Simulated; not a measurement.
# BaCuP2O7 (P-1): magnetic orders compared

Program: an electronic-structure code. Level of theory: DFT PBE+U (U_eff = 4 eV on Cu 3d), scalar-relativistic, plane waves, PAW. These are calculated values, not measurements.

## (1) The system as given

The structure is triclinic, space group P-1 (No. 2). Conventional cell: a = 5.278 Å, b = 7.668 Å, c = 7.687 Å, α = 103.57°, β = 95.42°, γ = 91.85°. Ba (site symmetry 1) has 10 O at 2.71 to 3.11 Å as nearest neighbours. Cu (site symmetry 1) is surrounded by 4 O at 1.98 to 2.03 Å. P (site symmetry 1) has 4 O at 1.50 to 1.63 Å as nearest neighbours. P (site symmetry 1) has 4 O at 1.52 to 1.63 Å as nearest neighbours. O (site symmetry 1) has 1 P at 1.55 Å and 1 Cu at 1.98 Å as nearest neighbours. Around O (site symmetry 1) lie 1 P at 1.56 Å and 1 Cu at 2.03 Å. O (site symmetry 1) has 1 P at 1.50 Å as nearest neighbours.

As a file:

```xyz
22
Lattice="5.2780 -0.0018 -0.0489 -0.7238 7.6530 -0.0078 -0.1787 -1.8168 7.4472" Properties=species:S:1:pos:R:3 pbc="T T T"
Ba    4.0948    1.5718    0.4698
Ba    0.2807    4.2626    6.9206
Cu    0.3988    4.1786    2.9989
Cu    3.9767    1.6559    4.3916
P     1.3094    0.7556    2.9438
P     3.0660    5.0789    4.4466
P     1.3251    0.6274    5.7887
P     3.0503    5.2070    1.6017
O     2.7107    1.4085    2.8933
O     1.6648    4.4259    4.4972
O     0.1826    1.8329    3.0693
O     4.1928    4.0016    4.3212
O     1.0418   -0.1835    1.8003
O     3.3337    6.0179    5.5901
O     2.6423    1.4337    5.8357
O     1.7331    4.4007    1.5547
O     1.3094   -0.4626    6.8506
O     3.0661    6.2970    0.5399
O     1.2418   -0.1002    4.3344
O     3.1337    5.9346    3.0560
O     0.0770    1.5464    5.9087
O     4.2985    4.2880    1.4818
```

An earlier run at PBE+U (U_eff = 4 eV on Cu 3d) left this cell at 13.663 Å³/atom and 0.04 GPa (4×4×4 mesh).

## (2) Coarse mesh, to find the state of the open shells

File input.yaml:

```yaml
crystal:
  lattice:
    - [5.2780024357, -0.0018036981, -0.0489003085]
    - [-0.7238157525, 7.653016725, -0.0078021796]
    - [-0.1787138078, -1.8167683641, 7.4471510183]
  atoms:
    - { symbol: Ba, position: [0.808573866, 0.2218693055, 0.0686288254] }
    - { symbol: Ba, position: [0.191426134, 0.7781306945, 0.9313711746] }
    - { symbol: Cu, position: [0.1773109936, 0.6420743322, 0.404525914], spin: 1.0 }
    - { symbol: Cu, position: [0.8226890064, 0.3579256678, 0.595474086], spin: -1.0 }
    - { symbol: P, position: [0.2880353408, 0.1931327398, 0.3973885214] }
    - { symbol: P, position: [0.7119646592, 0.8068672602, 0.6026114786] }
    - { symbol: P, position: [0.3141014232, 0.267138289, 0.7796521245] }
    - { symbol: P, position: [0.6858985768, 0.732861711, 0.2203478755] }
    - { symbol: O, position: [0.5649105073, 0.2773591835, 0.3925094004] }
    - { symbol: O, position: [0.4350894927, 0.7226408165, 0.6074905996] }
    - { symbol: O, position: [0.0948857205, 0.3375907935, 0.4131158941] }
    - { symbol: O, position: [0.9051142795, 0.6624092065, 0.5868841059] }
    - { symbol: O, position: [0.210257484, 0.0337990102, 0.2431606718] }
    - { symbol: O, position: [0.789742516, 0.9662009898, 0.7568393282] }
    - { symbol: O, position: [0.578664365, 0.3744988336, 0.7878079924] }
    - { symbol: O, position: [0.421335635, 0.6255011664, 0.2121920076] }
    - { symbol: O, position: [0.3010405558, 0.1585112079, 0.922032038] }
    - { symbol: O, position: [0.6989594442, 0.8414887921, 0.077967962] }
    - { symbol: O, position: [0.272269564, 0.1255979167, 0.5839459658] }
    - { symbol: O, position: [0.727730436, 0.8744020833, 0.4160540342] }
    - { symbol: O, position: [0.0950633611, 0.3906875034, 0.7944496432] }
    - { symbol: O, position: [0.9049366389, 0.6093124966, 0.2055503568] }
basis:
  ecutwfc: 420
  ecutrho_ratio: 4
kpoints:
  mp_grid: { grid: [3, 2, 2] }
hamiltonian:
  xc: pbe
  hubbard: { sites: [{ species: Cu, l: d, u_eff: 4.0 }] }
scf:
  occupations: { method: gaussian, width: 0.05 }
output:
  forces: true
  stress: true
  eigenvalues: true
  populations: true
  hubbard: { sites: [{ species: Cu, l: d }] }
magnetization:
  spin_polarized: true
```

Run with:

```sh
dft run input.yaml --threads 8 --pin off --max-ram 22528MiB --backend cpu --events-out ev --progress --plain --runs-dir out
```

**Question.** How long does this run take on 8 threads of Arm Neoverse V2, shared host, and how much memory does it need?

About 16 s, with a peak of 1.6 GiB.
